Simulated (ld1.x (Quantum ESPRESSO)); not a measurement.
# Pseudopotential generation for Ac: TM, LDA (PW92)

Aim: build the potential from the settings below, then test how well it stands in for the atom: other configurations, scattering, ghost states and the plane-wave cutoff that it needs.

Program: ld1.x (Quantum ESPRESSO) 7.5. Reference atom: LDA (PW92), scalar-relativistic, spherical and spin-unpolarised. All values are calculated.

## Step 1: Starting point

The settings as typed:

```
element                 : actinium (Ac, Z = 89)
type                    : norm-conserving Troullier–Martins (Kleinman–Bylander form)
frozen core             : [Rn]
valence charge          : 3
reference configuration : 5f0 6d1 7s1 7p0 (charge +1)
partial waves           : 7p (bound, empty): rc 4.20 bohr; 6d (bound): rc 3.15 bohr; 5f (bound, empty): rc 2.00 bohr; 7s (bound): rc 3.60 bohr
local potential         : the s channel
core correction         : a·sin(br)/r model core, default radius (core density twice the valence density)
```

The outer shells as boxes (Hund's rule for the drawing; the calculation is spin-unpolarised):

```
[Rn] core
5f [  ][  ][  ][  ][  ][  ][  ]
6d [↑ ][  ][  ][  ][  ]
7s [↑ ]
7p [  ][  ][  ]
```

## Step 2: Generation

The input, Ac.in:

```
 &input
   title='Ac', zed=89., rel=1, dft='PW', iswitch=3,
   config='[Rn] 5f0 6d1 7s1 7p0',
   nld=4, rlderiv=4.55, eminld=-3.0, emaxld=5.0, deld=0.02
 /
 &inputp
   pseudotype=2, tm=.true., lloc=0,
   nlcc=.true.,
   file_pseudopw='Ac.UPF', file_wfcaegen='ae.wfc', file_wfcncgen='nc.wfc', file_beta='beta', file_chi='chi'
 /
4
7P  2  1   0.00   0.00  4.20  4.20  0.0
6D  3  2   1.00   0.00  3.15  3.15  0.0
5F  4  3   0.00   0.00  2.00  2.00  0.0
7S  1  0   1.00   0.00  3.60  3.60  0.0
 &test
   configts(1)='5f0 6d1 7s1 7p0'
 /
```

The run is started by

```
$ ld1.x < Ac.in > Ac.out
```

Output in Ac.out (without the banner and most projector matrices):

```text
     Program LD1 v.7.5
     --------------------------- All-electron run ----------------------------

     Ac
     scalar relativistic calculation

     atomic number is 89.00
     dft =PW   lsd =0 sic =0 latt =0  beta=0.20 tr2=1.0E-14
     Exchange-correlation= PW
                           (   1   4   0   0   0   0   0)
     mesh =1289 r(mesh) = 100.62127 a.u. xmin = -7.00 dx = 0.01250
     1 Ry =  13.60569312 eV, c = 137.03599908

     n l     nl                  e(Ry)          e(Ha)          e(eV)
     1 0     1S 1( 2.00)     -7868.0226     -3934.0113   -107049.9016
     2 0     2S 1( 2.00)     -1452.9395      -726.4698    -19768.2493
     2 1     2P 1( 6.00)     -1220.0756      -610.0378    -16599.9739
     3 0     3S 1( 2.00)      -362.6151      -181.3075     -4933.6294
     3 1     3P 1( 6.00)      -297.4423      -148.7212     -4046.9093
     4 0     4S 1( 2.00)       -90.3608       -45.1804     -1229.4208
     4 1     4P 1( 6.00)       -69.0506       -34.5253      -939.4812
     3 2     3D 1(10.00)      -238.0652      -119.0326     -3239.0420
     5 0     5S 1( 2.00)       -19.7538        -9.8769      -268.7643
     5 1     5P 1( 6.00)       -13.3029        -6.6514      -180.9949
     4 2     4D 1(10.00)       -46.6636       -23.3318      -634.8907
     6 0     6S 1( 2.00)        -3.4307        -1.7153       -46.6766
     5 2     5D 1(10.00)        -6.3255        -3.1627       -86.0627
     4 3     4F 1(14.00)       -22.5607       -11.2804      -306.9545
     6 1     6P 1( 6.00)        -1.9148        -0.9574       -26.0527
     5 3     5F 1( 0.00)        -0.4273        -0.2136        -5.8136
     6 2     6D 1( 1.00)        -0.5614        -0.2807        -7.6383
     7 0     7S 1( 1.00)        -0.6558        -0.3279        -8.9226
     7 1     7P 1( 0.00)        -0.3883        -0.1942        -5.2834

     final scf error:  7.7E-15 reached in  27 iterations

     Etot =  -51381.142597 Ry,  -25690.571299 Ha, -699076.058488 eV

     Ekin =   59685.916582 Ry,   29842.958291 Ha,  812068.264778 eV
     Encl = -129435.445268 Ry,  -64717.722634 Ha,-1761058.947556 eV
     Eh   =   19231.730941 Ry,    9615.865471 Ha,  261661.029414 eV
     Exc  =    -863.344853 Ry,    -431.672426 Ha,  -11746.405124 eV

     normalization and overlap integrals

     s(1S/1S) =  1.000000  <r> =   0.0143  <r2> =    0.0003  r(max) =   0.0086
     s(2S/2S) =  1.000000  <r> =   0.0602  <r2> =    0.0043  r(max) =   0.0510
     s(2P/2P) =  1.000000  <r> =   0.0556  <r2> =    0.0038  r(max) =   0.0428
     s(3S/3S) =  1.000000  <r> =   0.1553  <r2> =    0.0276  r(max) =   0.1439
     s(3P/3P) =  1.000000  <r> =   0.1588  <r2> =    0.0293  r(max) =   0.1457
     s(4S/4S) =  1.000000  <r> =   0.3378  <r2> =    0.1288  r(max) =   0.3203
     s(4P/4P) =  1.000000  <r> =   0.3628  <r2> =    0.1494  r(max) =   0.3409
     s(3D/3D) =  1.000000  <r> =   0.1443  <r2> =    0.0243  r(max) =   0.1193
     s(5S/5S) =  1.000000  <r> =   0.7135  <r2> =    0.5691  r(max) =   0.6696
     s(5P/5P) =  1.000000  <r> =   0.8045  <r2> =    0.7267  r(max) =   0.7493
     s(4D/4D) =  1.000000  <r> =   0.3775  <r2> =    0.1641  r(max) =   0.3452
     s(6S/6S) =  1.000000  <r> =   1.5954  <r2> =    2.8434  r(max) =   1.4533
     s(5D/5D) =  1.000000  <r> =   0.9610  <r2> =    1.0505  r(max) =   0.8597
     s(4F/4F) =  1.000000  <r> =   0.3788  <r2> =    0.1688  r(max) =   0.3009
     s(6P/6P) =  1.000000  <r> =   1.9673  <r2> =    4.3545  r(max) =   1.7531
     s(5F/5F) =  1.000000  <r> =   1.9225  <r2> =    4.8098  r(max) =   1.2509
     s(6D/6D) =  1.000000  <r> =   3.1892  <r2> =   11.7538  r(max) =   2.5828
     s(7S/7S) =  1.000000  <r> =   3.9754  <r2> =   17.6383  r(max) =   3.5746
     s(7P/7P) =  1.000000  <r> =   5.1935  <r2> =   30.1220  r(max) =   4.6477

     ------------------------ End of All-electron run ------------------------

     --------------------- Generating NC pseudopotential ---------------------

      Generating local pot.: lloc=0, matching radius rcloc =   3.6000

      Computing core charge for nlcc:

       r > 2.89 : true rho core
       r < 2.89 : rho core = a sin(br)/r    a=   1.04  b=   0.94

      Integrated core pseudo-charge :   3.96

      Wfc   7P  rcut= 4.205  Using Troullier-Martins method

      Wfc   6D  rcut= 3.115  Using Troullier-Martins method

      Wfc   5F  rcut= 1.986  Using Troullier-Martins method

     ------------------- End of pseudopotential generation -------------------

     [... the all-electron block is printed once more ...]


     Computing logarithmic derivative in   4.56142
     Computing logarithmic derivative in   4.56142
     Computing the partial wave expansion
       no projector for channel:   0
     R is outside the sphere for l=    1 j= 0.00
     R is outside the sphere for l=    2 j= 0.00
     R is outside the sphere for l=    3 j= 0.00

     ---------------------- Testing the pseudopotential ----------------------

     Ac
     scalar relativistic calculation

     atomic number is 89.00   valence charge is  3.00
     dft =PW   lsd =0 sic =0 latt =0  beta=0.20 tr2=1.0E-14
     mesh =1289 r(mesh) = 100.62127 xmin = -7.00 dx = 0.01250

     n l     nl             e AE (Ry)        e PS (Ry)    De AE-PS (Ry)
     4 3     5F   1( 0.00)       -0.42729       -0.42728       -0.00001
     3 2     6D   1( 1.00)       -0.56140       -0.56140        0.00000
     1 0     7S   1( 1.00)       -0.65580       -0.65580        0.00000
     2 1     7P   1( 0.00)       -0.38832       -0.38832       -0.00000

     eps = 5.2E-16  iter =  4

     Etot =  -51381.142597 Ry,  -25690.571299 Ha, -699076.058488 eV
     Etotps =    -4.311274 Ry,      -2.155637 Ha,     -58.657865 eV

     Ekin =       1.372016 Ry,       0.686008 Ha,      18.667231 eV
     Encl =      -2.596416 Ry,      -1.298208 Ha,     -35.326038 eV
     Ehrt =       0.999337 Ry,       0.499669 Ha,      13.596675 eV
     Ecxc =      -3.067765 Ry,      -1.533883 Ha,     -41.739069 eV
     (Ecc =      -2.178076 Ry,      -1.089038 Ha,     -29.634232 eV)
     Epseu=      -1.018446 Ry,      -0.509223 Ha,     -13.856664 eV

     ---------------------- End of pseudopotential test ----------------------
```

It took 3.4 s on 1 thread of Neoverse-V2, shared host. (Generation and the later configuration tests together.)

All-electron and pseudo partial waves u(r) = r·R(r), from the program's wave files:

| r (bohr) | 7p AE | 7p PS | 5f AE | 5f PS |
| --- | --- | --- | --- | --- |
| 0.210 | -0.0536 | 0.0020 | -0.3203 | 0.0070 |
| 0.420 | 0.0124 | 0.0081 | -0.1140 | 0.0900 |
| 0.630 | 0.1557 | 0.0180 | 0.3129 | 0.3112 |
| 0.840 | 0.0670 | 0.0313 | 0.5918 | 0.5793 |
| 1.050 | -0.0906 | 0.0478 | 0.7173 | 0.7465 |
| 1.260 | -0.2071 | 0.0668 | 0.7474 | 0.7793 |
| 1.470 | -0.2549 | 0.0880 | 0.7272 | 0.7402 |
| 1.680 | -0.2427 | 0.1111 | 0.6828 | 0.6846 |
| 1.890 | -0.1888 | 0.1359 | 0.6288 | 0.6288 |
| 2.100 | -0.1103 | 0.1628 | 0.5726 | 0.5726 |
| 2.310 | -0.0207 | 0.1919 | 0.5182 | 0.5182 |
| 2.520 | 0.0709 | 0.2238 | 0.4673 | 0.4673 |
| 2.730 | 0.1582 | 0.2588 | 0.4208 | 0.4208 |
| 2.940 | 0.2377 | 0.2969 | 0.3786 | 0.3786 |
| 3.150 | 0.3074 | 0.3375 | 0.3407 | 0.3407 |
| 3.360 | 0.3665 | 0.3789 | 0.3066 | 0.3066 |
| 3.570 | 0.4148 | 0.4185 | 0.2761 | 0.2761 |
| 3.780 | 0.4528 | 0.4534 | 0.2486 | 0.2486 |
| 3.990 | 0.4811 | 0.4811 | 0.2239 | 0.2239 |
| 4.200 | 0.5005 | 0.5005 | 0.2017 | 0.2017 |
| 4.410 | 0.5119 | 0.5119 | 0.1817 | 0.1817 |
| 4.620 | 0.5163 | 0.5163 | 0.1636 | 0.1636 |
| 4.830 | 0.5147 | 0.5147 | 0.1472 | 0.1472 |
| 5.040 | 0.5079 | 0.5079 | 0.1324 | 0.1324 |
| 5.250 | 0.4968 | 0.4968 | 0.1190 | 0.1190 |
| 5.460 | 0.4823 | 0.4823 | 0.1069 | 0.1069 |

[end of part 1 of 2]
